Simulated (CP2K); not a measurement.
# PM6 run of C2H4GeO2 (SMILES O=C[C](=O)[GeH3])

Aim: the vertical ionisation energy of C2H4GeO2 at PM6, from 2 runs. 

The results are computed with CP2K 2026.2.

2 further runs of the same task are left out: 1 that didn't finish, 1 set aside as unsound or not needed.

### Step 1. The molecule

The species is C2H4GeO2 (9 atoms), meant as a singlet with charge 0. SMILES: `O=C[C](=O)[GeH3]`. The shape comes from GFN2-xTB, which is rough for such elements, and wasn't checked as a minimum. This is one conformer, not always the lowest.

Bond lengths: O1–C2 1.199 Å, C2–C3 1.515 Å, C3–O4 1.201 Å, C3–Ge5 1.999 Å, C2–H6 1.102 Å, Ge5–H7 1.490 Å, Ge5–H8 1.491 Å, Ge5–H9 1.489 Å. Some angles: O1–C2–C3 118.4°, C2–C3–O4 123.4°, C2–C3–Ge5 109.3°, O4–C3–Ge5 127.3°, O1–C2–H6 123.4°, C3–C2–H6 118.2°, C3–Ge5–H7 110.0°, C3–Ge5–H8 108.0°, C3–Ge5–H9 110.2°, H7–Ge5–H8 109.8°.

### Step 2. Energy and gradient at PM6

Contents of job.inp:

```
&GLOBAL
   PROJECT job
   RUN_TYPE ENERGY_FORCE
   PRINT_LEVEL MEDIUM
&END

&FORCE_EVAL
   METHOD Quickstep
   &DFT
      CHARGE 0
      MULTIPLICITY 1
      &QS
         METHOD PM6
         EPS_DEFAULT 1.0E-10
         &SE
            &COULOMB
               CUTOFF [angstrom] 50
               RC_RANGE [angstrom] 0
            &END
            &EXCHANGE
               CUTOFF [angstrom] 50
               RC_RANGE [angstrom] 0
            &END
         &END
      &END
      # cluster boundary conditions
      &POISSON
         PERIODIC NONE
         POISSON_SOLVER ANALYTIC
      &END
      &SCF
         SCF_GUESS ATOMIC
         EPS_SCF 1.0E-07
         MAX_SCF 100
         ADDED_MOS 4
         &DIAGONALIZATION
            ALGORITHM STANDARD
         &END
         &MIXING
            METHOD DIRECT_P_MIXING
            ALPHA 0.4
         &END
      &END
      # extra output
      &PRINT
         &MOMENTS
            PERIODIC F
            REFERENCE COM
            MAX_MOMENT 1
         &END
         &MO ON
            ENERGIES T
            OCCUPATION_NUMBERS T
            NDIGITS 6
            &EACH
               QS_SCF 0
            &END
            ADD_LAST NUMERIC
         &END
         &HIRSHFELD OFF
         &END
      &END
   &END
   # atoms, cell and kinds
   &SUBSYS
      &CELL
         ABC [angstrom] 16.6 15.2 15.7
         PERIODIC NONE
      &END
      &COORD
         O      1.739440    -0.031640     0.743720
         C      1.458440     0.573100    -0.253290
         C      0.037410     0.487270    -0.771770
         O     -0.322190     0.991750    -1.800810
         Ge    -1.063080    -0.601160     0.492690
         H      2.180710     1.189440    -0.812440
         H     -0.535220    -1.992990     0.560290
         H     -2.465900    -0.617290    -0.012750
         H     -1.029610     0.001520     1.854350
      &END
      &TOPOLOGY
         &CENTER_COORDINATES
         &END
      &END
   &END
   &PRINT
      &FORCES ON
      &END
   &END
&END
```

Started as:

```bash
$ OMP_NUM_THREADS=1 cp2k.psmp -i job.inp > job.out 2>&1
```

What it wrote:

```text
CP2K| version string:                                       CP2K version 2026.2
[...]
 GLOBAL| Method name                                                        CP2K
[...]
 GLOBAL| Run type                                                   ENERGY_FORCE
[...]
                             - Atoms:                                          9
[...]
                             - Spherical basis functions:                     24
[...]
 Number of electrons:                                                         28
[...]
     1 P_Mix/Diag. 0.40E+00    0.0     0.78703389       -28.9675674589 -2.90E+01
[...]
    24 DIIS/Diag.  0.36E-07    0.0     0.00000006       -35.3009885600 -2.13E-14
  *** SCF run converged in    24 steps ***
  Core-core repulsion energy [eV]:                           1858.33451383189959
  Core Hamiltonian energy [eV]:                             -1565.62760542649971
  Two-electron integral energy [eV]:                        -2506.59131725423231
  Electronic energy [eV]:                                   -2818.92326405361564
  Total energy [eV]:                                         -960.58875022171617
  Atomic reference energy [eV]:                               959.22296687442508
  Heat of formation [kcal/mol]:                               -31.49571470361689
[...]
 SE_DIPOLE| Moment [Debye]         -0.21108967      -0.06416390      -0.27553133
 SE_DIPOLE| Derivative [a.u.]       0.00000000       0.00000000       0.00000000
 ENERGY| Total FORCE_EVAL ( QS ) energy [hartree]            -35.300988559987296
 FORCES| Atomic forces [hartree/bohr]
 FORCES|   Atom     x               y               z               |f|
 FORCES|      1  1.01523241E-02 -5.28478772E-03  1.15457631E-02   1.62574079E-02
 FORCES|      2  1.71211807E-02  7.97852398E-03 -3.13952828E-03   1.91480629E-02
 FORCES|      3 -2.75428337E-02  2.77058293E-06 -1.53001120E-02   3.15071599E-02
 FORCES|      4  6.75338822E-03 -4.47858352E-03  1.18187792E-02   1.43300211E-02
 FORCES|      5 -2.97715701E-03  3.99464733E-03 -6.90250219E-03   8.51264986E-03
 FORCES|      6 -1.77114634E-03  3.75186781E-04 -1.44681026E-03   2.31753844E-03
 FORCES|      7  8.46292426E-03 -1.34936296E-02 -1.65140199E-03   1.60133149E-02
 FORCES|      8 -1.31618116E-02  1.90628482E-03 -8.16038018E-03   1.56031731E-02
 FORCES|      9  2.96313138E-03  8.99958731E-03  1.32361926E-02   1.62778842E-02
 FORCES| Sum    -7.49400542E-16  5.06539255E-16 -2.60208521E-16
 FORCES| Total atomic force                                       9.41218180E-16
[...]
```

Wall time 0.28 s (1 thread of Arm Neoverse V1, shared host).

### Step 3. The doublet cation at the same level

Contents of mol.inp:

```
&FORCE_EVAL
  METHOD Quickstep
  &DFT
    CHARGE 1
    MULTIPLICITY 2
    UKS T
    &QS
      METHOD PM6
      EPS_DEFAULT 1.0E-10
      &SE
        &COULOMB
          CUTOFF [angstrom] 50
          RC_RANGE [angstrom] 0
        &END COULOMB
        &EXCHANGE
          CUTOFF [angstrom] 50
          RC_RANGE [angstrom] 0
        &END EXCHANGE
      &END SE
    &END QS
    &POISSON
      PERIODIC NONE
      POISSON_SOLVER ANALYTIC
    &END POISSON
    &SCF
      SCF_GUESS ATOMIC
      EPS_SCF 1.0E-07
      MAX_SCF 40
      &OT
        MINIMIZER DIIS
        PRECONDITIONER FULL_ALL
      &END OT
      &OUTER_SCF
        EPS_SCF 1.0E-07
        MAX_SCF 10
      &END OUTER_SCF
    &END SCF
    &PRINT
      &MOMENTS
        PERIODIC F
        REFERENCE COM
        MAX_MOMENT 1
      &END MOMENTS
      &MO_CUBES
        NLUMO 3
        NHOMO -1
        WRITE_CUBE F
      &END MO_CUBES
      &HIRSHFELD OFF
      &END HIRSHFELD
    &END PRINT
  &END DFT
  &SUBSYS
    &CELL
      ABC 16.6 15.2 15.7
      PERIODIC NONE
    &END CELL
    &COORD
      O      1.739440    -0.031640     0.743720
      C      1.458440     0.573100    -0.253290
      C      0.037410     0.487270    -0.771770
      O     -0.322190     0.991750    -1.800810
      Ge    -1.063080    -0.601160     0.492690
      H      2.180710     1.189440    -0.812440
      H     -0.535220    -1.992990     0.560290
      H     -2.465900    -0.617290    -0.012750
      H     -1.029610     0.001520     1.854350
    &END COORD
    &TOPOLOGY
      &CENTER_COORDINATES
      &END CENTER_COORDINATES
    &END TOPOLOGY
  &END SUBSYS
  &PRINT
    &FORCES ON
    &END FORCES
  &END PRINT
&END FORCE_EVAL

&GLOBAL
  PROJECT_NAME mol
  RUN_TYPE ENERGY_FORCE
  PRINT_LEVEL MEDIUM
&END GLOBAL
```

Started as:

```bash
$ OMP_NUM_THREADS=1 cp2k.psmp mol.inp > mol.out
```

What it wrote:

```text
CP2K| version string:                                       CP2K version 2026.2
[...]
 GLOBAL| Method name                                                        CP2K
[...]
 GLOBAL| Run type                                                   ENERGY_FORCE
[...]
                             - Atoms:                                          9
[...]
                             - Spherical basis functions:                     24
[...]
 Number of electrons:                                                         14
[...]
     1 OT DIIS     0.15E+00    0.0     0.23238173       -28.9871486481 -2.90E+01
[...]
    24 OT DIIS     0.15E+00    0.0     0.00000007       -34.9635023165 -1.15E-11
  *** SCF run converged in    24 steps ***
  Core-core repulsion energy [eV]:                           1858.33451383189959
  Core Hamiltonian energy [eV]:                             -1516.02690471476376
  Two-electron integral energy [eV]:                        -2587.42578324129227
  Electronic energy [eV]:                                   -2809.73979633541012
  Total energy [eV]:                                         -951.40528250351053
  Atomic reference energy [eV]:                               959.22296687442508
  Heat of formation [kcal/mol]:                               180.28009865372454
[...]
 SE_DIPOLE| Moment [Debye]         -1.82064617      -1.83232433       1.93725515
 SE_DIPOLE| Derivative [a.u.]       0.00000000       0.00000000       0.00000000
 *** WARNING in qs_scf_post_se.F:140 :: Printing of MO cube files not ***
 *** implemented for Semi-Empirical method.                           ***
 ENERGY| Total FORCE_EVAL ( QS ) energy [hartree]            -34.963502316488018
 FORCES| Atomic forces [hartree/bohr]
 FORCES|   Atom     x               y               z               |f|
 FORCES|      1  2.25859628E-03  9.01971600E-03 -1.28902254E-02   1.58938493E-02
 FORCES|      2  5.86484000E-02 -1.10673634E-02  4.29765592E-02   7.35466247E-02
 FORCES|      3 -4.89198040E-02  1.52910323E-02 -5.00975866E-02   7.16709918E-02
 FORCES|      4  6.99394120E-03 -1.27392267E-02  2.55421821E-02   2.93871771E-02
 FORCES|      5 -2.27331117E-02 -1.08058645E-02  8.26403024E-03   2.64925513E-02
 FORCES|      6 -2.44128223E-03  5.14836126E-03 -8.31547422E-03   1.00803072E-02
 FORCES|      7  1.21133963E-02 -1.16282930E-02 -5.74008246E-03   1.77454252E-02
 FORCES|      8 -1.19509878E-02  3.64714817E-03 -1.03406947E-02   1.62190557E-02
 FORCES|      9  6.03085198E-03  1.31344899E-02  1.06012917E-02   1.79241007E-02
 FORCES| Sum    -3.60822483E-16 -6.59194921E-17  6.69603262E-16
 FORCES| Total atomic force                                       7.63483315E-16
[...]
```

Run time: 1.3 s. Hardware: 1 thread of Arm Neoverse V1, shared host.

### Step 4. Summary of results

At PM6:

| quantity | value |
| --- | --- |
| singlet C2H4GeO2: total energy | -35.30099 Eh |
| singlet C2H4GeO2: dipole moment | 0.35 D |
| singlet C2H4GeO2: HOMO energy | -9.74 eV |
| singlet C2H4GeO2: LUMO energy | -1.39 eV |
| singlet C2H4GeO2: HOMO–LUMO gap | 8.36 eV |
| singlet C2H4GeO2: heat of formation at this unrelaxed shape | -31.5 kcal/mol |
| singlet C2H4GeO2: largest force on an atom | 1.620 eV/Å |
| doublet cation: total energy | -34.96350 Eh |
| doublet cation: heat of formation at this unrelaxed shape | 180.3 kcal/mol |
| doublet cation: largest force on an atom | 3.782 eV/Å |
| vertical ionisation energy (to the doublet cation) | 9.183 eV |

The vertical ionisation energy comes to 9.18 eV (886 kJ/mol). The largest force (singlet C2H4GeO2) is 1.62 eV/Å: the shape isn't a stationary point for this species at this level.
